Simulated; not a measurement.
# ClH6NSi2: rigid torsion scan, by script

Aim: a rigid torsion scan, for ClH6NSi2, run from a script. SMILES: N[SiH]([SiH3])Cl.

Computed with an electronic-structure code through its Python package. Level of theory: CAM-B3LYP/cc-pVDZ.

### 1 Starting point

Bond lengths: N1–Si2 1.652 Å, Si2–Si3 2.292 Å, Si2–Cl4 1.982 Å, N1–H5 1.003 Å, N1–H6 1.075 Å, Si2–H7 1.500 Å, Si3–H8 1.500 Å, Si3–H9 1.502 Å, Si3–H10 1.533 Å. Angles (14 of 15 angles, heavy atoms first): N1–Si2–Si3 114.4°, N1–Si2–Cl4 109.7°, Si3–Si2–Cl4 111.5°, N1–Si2–H7 103.9°, Si3–Si2–H7 110.9°, Cl4–Si2–H7 105.9°, Si2–N1–H5 113.9°, Si2–N1–H6 110.0°, Si2–Si3–H8 111.6°, Si2–Si3–H9 114.3°, Si2–Si3–H10 110.7°, H5–N1–H6 101.8°, H8–Si3–H9 110.5°, H8–Si3–H10 104.2°.

The script holds or builds the structure itself.

### 2 Script

Contents of clh6nsi2_torsion.py:

```python
"""Energy of ClH6NSi2 as one group turns about a bond."""

import warnings

import dft as az
from ase import Atoms

warnings.simplefilter("ignore", az.DeckWarning)

atoms = Atoms(["N", "Si", "Si", "Cl", "H", "H", "H", "H", "H", "H"], positions=[
    (-0.6868, 1.5931, -0.3633),
    (-0.2023, 0.0486, -0.6938),
    (0.5528, -1.1159, 1.1302),
    (-1.6578, -0.9235, -1.6241),
    (0.0669, 2.2534, -0.3112),
    (-1.2626, 1.9814, -1.1834),
    (0.8906, 0.222, -1.7066),
    (1.1375, -2.4401, 0.7372),
    (-0.4701, -1.294, 2.2149),
    (1.7149, -0.3762, 1.803),
])

# start the scan from a relaxed geometry
first = az.Crystal.molecule_from_ase(atoms).calculation()
first = first.basis(gaussian="cc-pVDZ")
first = first.functional("cam_b3lyp")
first = first.relax(force_tolerance=0.02, max_steps=80)
atoms.positions = first.run(threads=1).report["positions_ang"]

start = atoms.get_dihedral(0, 1, 2, 7)
energies = {}
for turn in range(0, 121, 20):
    turned = atoms.copy()
    turned.set_dihedral(0, 1, 2, 7, start + turn, indices=[2, 7, 8, 9])
    base = (
        az.Crystal.molecule_from_ase(turned).calculation()
        .basis(gaussian="cc-pVDZ")
        .functional("cam_b3lyp")
    )
    energies[round((start + turn) % 360)] = base.run(threads=1).report["free_energy_ev"]
floor = min(energies.values())
print("dihedral N0-Si1-Si2-H7 (deg)   E - E(min) (kJ/mol)")
for angle, e in sorted(energies.items()):
    print(f"{angle:8d} {96.485332 * (e - floor):14.3f}  " + "#" * int(30 * (e - floor) / max(max(energies.values()) - floor, 1e-9)))
```

### 3 The calls as engine input

The engine receives this input (first run):

```yaml
crystal:
  periodic: [false, false, false]
  atoms:
    - { symbol: "N", position_ang: [-0.6868, 1.5931, -0.3633] }
    - { symbol: Si, position_ang: [-0.2023, 0.0486, -0.6938] }
    - { symbol: Si, position_ang: [0.5528, -1.1159, 1.1302] }
    - { symbol: Cl, position_ang: [-1.6578, -0.9235, -1.6241] }
    - { symbol: H, position_ang: [0.0669, 2.2534, -0.3112] }
    - { symbol: H, position_ang: [-1.2626, 1.9814, -1.1834] }
    - { symbol: H, position_ang: [0.8906, 0.222, -1.7066] }
    - { symbol: H, position_ang: [1.1375, -2.4401, 0.7372] }
    - { symbol: H, position_ang: [-0.4701, -1.294, 2.2149] }
    - { symbol: H, position_ang: [1.7149, -0.3762, 1.803] }
basis:
  gaussian:
    orbitals: cc-pVDZ
hamiltonian:
  xc: cam_b3lyp
relax:
  f_tol: 0.02
  max_steps: 80
```

### 4 Running it

Started as:

```
$ python clh6nsi2_torsion.py
```

What it wrote:

```text
dihedral N0-Si1-Si2-H7 (deg)   E - E(min) (kJ/mol)
     175          0.000
     195          1.178  #######
     215          3.531  ######################
     235          4.811  ##############################
     255          3.714  #######################
     275          1.326  ########
     295          0.115
```

Run time: 2.4 min. Hardware: 1 thread of Arm Neoverse V1, shared host; peak memory 0.33 GiB.

### 5 Path of the relaxation of run 0

Step by step:

```
step  E - E(step 1) (eV)  largest force component (eV/Å)
   1              0.0000                          3.3557
   2             -0.4645                          1.6484
   3             -0.5293                          0.5790
   4             -0.5530                          0.4127
   5             -0.5620                          0.1714
   6             -0.5731                          0.2508
   7             -0.5847                          0.4142
   8             -0.6160                          0.5302
   9             -0.6692                          0.3240
  10             -0.6438                          1.6561
  11             -0.6844                          0.1973
  12             -0.6890                          0.1400
  13             -0.6937                          0.0340
  14             -0.6942                          0.0366
  15             -0.6950                          0.0265
  16             -0.6953                          0.0211
  17             -0.6953                          0.0250
  18             -0.6954                          0.0029
```

Step 1 is the start. Step 10 was tried and not accepted.

Before: Bond lengths: N1–Si2 1.652 Å, Si2–Si3 2.292 Å, Si2–Cl4 1.982 Å, N1–H5 1.003 Å, N1–H6 1.075 Å, Si2–H7 1.500 Å, Si3–H8 1.500 Å, Si3–H9 1.502 Å, Si3–H10 1.533 Å. Angles (14 of 15 angles, heavy atoms first): N1–Si2–Si3 114.4°, N1–Si2–Cl4 109.7°, Si3–Si2–Cl4 111.5°, N1–Si2–H7 103.9°, Si3–Si2–H7 110.9°, Cl4–Si2–H7 105.9°, Si2–N1–H5 113.9°, Si2–N1–H6 110.0°, Si2–Si3–H8 111.6°, Si2–Si3–H9 114.3°, Si2–Si3–H10 110.7°, H5–N1–H6 101.8°, H8–Si3–H9 110.5°, H8–Si3–H10 104.2°.

After: Bond lengths: N1–Si2 1.729 Å, Si2–Si3 2.342 Å, Si2–Cl4 2.121 Å, N1–H5 1.017 Å, N1–H6 1.017 Å, Si2–H7 1.488 Å, Si3–H8 1.492 Å, Si3–H9 1.494 Å, Si3–H10 1.494 Å. Angles (14 of 15 angles, heavy atoms first): N1–Si2–Si3 109.6°, N1–Si2–Cl4 113.9°, Si3–Si2–Cl4 106.4°, N1–Si2–H7 107.3°, Si3–Si2–H7 114.8°, Cl4–Si2–H7 105.0°, Si2–N1–H5 118.4°, Si2–N1–H6 118.3°, Si2–Si3–H8 110.0°, Si2–Si3–H9 109.0°, Si2–Si3–H10 110.4°, H5–N1–H6 109.7°, H8–Si3–H9 109.2°, H8–Si3–H10 109.3°.

Run 0 is this relaxation; the runs after it count from 1.

### 6 What each run gave

One row for each of the 7 runs:

```csv
run,turn (°),energy from run 1 (eV),SCF cycles,CPU time (s)
1,0,0.0000,15,4.4
2,20,0.0122,15,4.1
3,40,0.0366,15,4
4,60,0.0499,15,4
5,80,0.0385,15,4.1
6,100,0.0137,15,4.1
7,120,0.0012,15,4.1
```

### 7 Outcome

| quantity | value |
| --- | --- |
| runs compared | 7 |
| range of energy | 0.050 eV |
| lowest point, turn (°) | 0 |

In words: The lowest point lies at a turn of 0°, the highest 0.050 eV (4.8 kJ/mol) above it at 60°. The grid can miss the true lowest and highest points, and the rest of the molecule is held rigid. Run 0: The relaxation took 16 moves; the largest shift is 1.357 Å, of atom 5 (H). So large a move can change the bonding: the results belong to the relaxed structure. The scan is rigid and the energies are electronic, in a modest basis. With rigid groups the curve can differ much from the relaxed path, the start wasn't checked as a minimum of this torsion, and equivalent turns needn't return to the same energy.
